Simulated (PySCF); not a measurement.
# HF/x2c-TZVPall (sfX2C) run of BeBr2 (SMILES [Br][Be][Br])

What is the vertical singlet–triplet gap of BeBr2 at HF/x2c-TZVPall (sfX2C)? Input form: a Python script.

The calculation is run with PySCF 2.14.0.

## 1. Starting point

BeBr2: 3 atoms, total charge 0, spin state singlet. SMILES: `[Br][Be][Br]`. Geometry: a GFN2-xTB relaxation, a rough one for these elements and not checked as a minimum.

Bond lengths: Be1–Br2 1.947 Å, Be1–Br3 1.948 Å. Angles: Br2–Be1–Br3 179.9°.

## 2. A single-point energy at HF/x2c-TZVPall (sfX2C)

input.xyz

```xyz
3
BeBr2
Be     0.001150     0.000660     0.000130
Br    -0.017030    -0.020690     1.947160
Br     0.015880     0.020030    -1.947290
```

input.py

```python
# BeBr2
from pyscf import gto, scf

mol = gto.Mole()
mol.atom = 'input.xyz'
mol.max_memory = 1860
mol.verbose = 4
mol.spin = 0
mol.basis = 'x2c-tzvpall'
mol.build()

mf = scf.RHF(mol)
mf = mf.sfx2c1e()
mf.conv_tol = 1e-10
mf.kernel()
if not mf.converged:
    mf = mf.newton().run(mf.mo_coeff, mf.mo_occ)

e_final = mf.e_tot
print('E = %.10f Eh' % e_final)
```

Started as:

```console
OMP_NUM_THREADS=1 python input.py
```

Log:

```text
PySCF version 2.14.0

[INPUT] num. atoms = 3
[INPUT] num. electrons = 74
[INPUT] charge = 0
[INPUT] spin (= nelec alpha-beta = 2S) = 0
[INPUT] symmetry False subgroup None
[INPUT] Mole.unit = angstrom
[INPUT] Symbol           X                Y                Z      unit          X                Y                Z       unit  Magmom
[INPUT]  1 Be     0.001150000000   0.000660000000   0.000130000000 AA    0.002173185043   0.001247219242   0.000245664396 Bohr   0.0
[INPUT]  2 Br    -0.017030000000  -0.020690000000   1.947160000000 AA   -0.032182035901  -0.039098433517   3.679599120708 Bohr   0.0
[INPUT]  3 Br     0.015880000000   0.020030000000  -1.947290000000 AA    0.030008850858   0.037851214275  -3.679844785104 Bohr   0.0

nuclear repulsion = 242.523545090428
number of shells = 11
number of NR pGTOs = 234
number of NR cGTOs = 115
basis = x2c-tzvpall
ecp = {}

******** <class 'pyscf.x2c.sfx2c1e.sfX2C1eRHF'> ********
method = sfX2C1eRHF
initial guess = minao
damping factor = 0
level_shift factor = 0
DIIS = <class 'pyscf.scf.diis.CDIIS'>
diis_start_cycle = 1
diis_space = 8
diis_damp = 0
SCF conv_tol = 1e-10
SCF conv_tol_grad = None
SCF max_cycles = 50
direct_scf = True
direct_scf_tol = 1e-13

******** <class 'pyscf.x2c.sfx2c1e.SpinFreeX2CHelper'> ********
approx = 1e
xuncontract = 1
Set gradient conv threshold to 1e-05
Initial guess from minao.
init E= -5224.02877774712
  HOMO = -0.41215338422782  LUMO = -0.000457311388132098  gap/eV = 11.20282
cycle= 1 E= -5223.65367080637  delta_E= 0.375  |g|= 0.271  |ddm|= 1.46
  HOMO = -0.431937359752405  LUMO = 0.0356128055975375  gap/eV = 12.72269
cycle= 2 E= -5223.6841985859  delta_E= -0.0305  |g|= 0.135  |ddm|= 0.424
  HOMO = -0.431066079643135  LUMO = 0.0462917488151682  gap/eV = 12.98957
cycle= 3 E= -5223.6893843128  delta_E= -0.00519  |g|= 0.0294  |ddm|= 0.124
  HOMO = -0.429215717304956  LUMO = 0.0463523031145527  gap/eV = 12.94086
cycle= 4 E= -5223.68985458902  delta_E= -0.00047  |g|= 0.00904  |ddm|= 0.046
  HOMO = -0.4293885687981  LUMO = 0.045968957895445  gap/eV = 12.93514
cycle= 5 E= -5223.68988835729  delta_E= -3.38e-05  |g|= 0.00215  |ddm|= 0.0112
  HOMO = -0.429240957763157  LUMO = 0.045892292206057  gap/eV = 12.92903
cycle= 6 E= -5223.68989180542  delta_E= -3.45e-06  |g|= 0.000535  |ddm|= 0.00415
  HOMO = -0.429298938699745  LUMO = 0.0458817691284175  gap/eV = 12.93033
cycle= 7 E= -5223.68989202178  delta_E= -2.16e-07  |g|= 0.00011  |ddm|= 0.00109
  HOMO = -0.429275210847726  LUMO = 0.0458891146188751  gap/eV = 12.92988
cycle= 8 E= -5223.68989203103  delta_E= -9.25e-09  |g|= 2.43e-05  |ddm|= 0.000202
  HOMO = -0.429277499760337  LUMO = 0.0458888144504748  gap/eV = 12.92993
cycle= 9 E= -5223.68989203151  delta_E= -4.75e-10  |g|= 3.28e-06  |ddm|= 5.25e-05
  HOMO = -0.429277247686423  LUMO = 0.0458888930020915  gap/eV = 12.92993
cycle= 10 E= -5223.68989203152  delta_E= -1.09e-11  |g|= 3.4e-07  |ddm|= 8.39e-06
  HOMO = -0.429277291322552  LUMO = 0.0458889121327335  gap/eV = 12.92993
Extra cycle  E= -5223.68989203152  delta_E= 9.09e-13  |g|= 1.33e-07  |ddm|= 7.29e-07
converged SCF energy = -5223.68989203152
E = -5223.6898920315 Eh
```

Wall time 5.4 s (1 thread of Arm Neoverse V1, shared host); peak memory 0.32 GiB.

## 3. The triplet

run.py

```python
from pyscf import gto, scf

mol = gto.M(
    atom='''
Be   0.001150   0.000660   0.000130
Br  -0.017030  -0.020690   1.947160
Br   0.015880   0.020030  -1.947290
''',
    charge=0,
    verbose=3,
    basis='x2c-tzvpall',
    spin=2,
    max_memory=1860,
)

hf = scf.UHF(mol)
hf = hf.x2c()
hf.conv_tol = 1e-10
hf.kernel()
if not hf.converged:
    hf = hf.newton().run(hf.mo_coeff, hf.mo_occ)

energy = hf.e_tot
print('Final energy', energy)
```

Started as:

```console
OMP_NUM_THREADS=1 python run.py
```

Log:

```text
WARN: HOMO -0.000457311388132098 >= LUMO -0.41215338422782

WARN: HOMO -0.153059828936794 >= LUMO -0.22560220359537

WARN: HOMO -0.134609047348297 >= LUMO -0.199348581171538

WARN: HOMO -0.135754692886803 >= LUMO -0.192100047892636

WARN: HOMO -0.135440126472442 >= LUMO -0.191972614648229

WARN: HOMO -0.134964083398712 >= LUMO -0.191300934160381

WARN: HOMO -0.134264906768088 >= LUMO -0.191150547046039

WARN: HOMO -0.13400416230265 >= LUMO -0.191465365895132

WARN: HOMO -0.134010990077186 >= LUMO -0.191442612422092

WARN: HOMO -0.133949859624838 >= LUMO -0.191503129217073

WARN: HOMO -0.133913543251991 >= LUMO -0.191622623605145

WARN: HOMO -0.133898842997938 >= LUMO -0.191691429709483

WARN: HOMO -0.133903049260725 >= LUMO -0.191698068772567

WARN: HOMO -0.133921399808647 >= LUMO -0.191727784566444

WARN: HOMO -0.133884315632411 >= LUMO -0.191773733491461

WARN: HOMO -0.133852984524482 >= LUMO -0.191772783039488

WARN: HOMO -0.133854001454951 >= LUMO -0.191779220176777

WARN: HOMO -0.133853867811318 >= LUMO -0.191779804464158

WARN: HOMO -0.133853419503007 >= LUMO -0.191781487571259

WARN: HOMO -0.133853255572097 >= LUMO -0.191781587589059

converged SCF energy = -5223.41490170389  <S^2> = 2.0460812  2S+1 = 3.0305651
Final energy -5223.41490170389
```

It took 9 s on 1 thread of Arm Neoverse V1, shared host; peak memory 0.32 GiB.

## 4. Summary of results

At HF/x2c-TZVPall (sfX2C):

| quantity | value |
| --- | --- |
| singlet: total energy | -5223.68989 Eh |
| singlet: dipole moment | 0.01 D |
| singlet: HOMO energy | -11.68 eV |
| singlet: LUMO energy | 1.25 eV |
| singlet: HOMO–LUMO gap | 12.93 eV |
| triplet: total energy | -5223.41490 Eh |
| triplet: dipole moment | 0.04 D |
| triplet: HOMO energy (highest over α and β) | -3.64 eV |
| triplet: ⟨S²⟩ | 2.046 |
| vertical energy of the triplet above the singlet | 7.483 eV |

At this shape the triplet lies 7.48 eV (173 kcal/mol) above the singlet. Mulliken charges (singlet) run from -0.19 on Br3 to +0.38 on Be1; they depend strongly on the basis. Mulliken charges (triplet) run from -0.37 on Be1 to +0.19 on Br2.
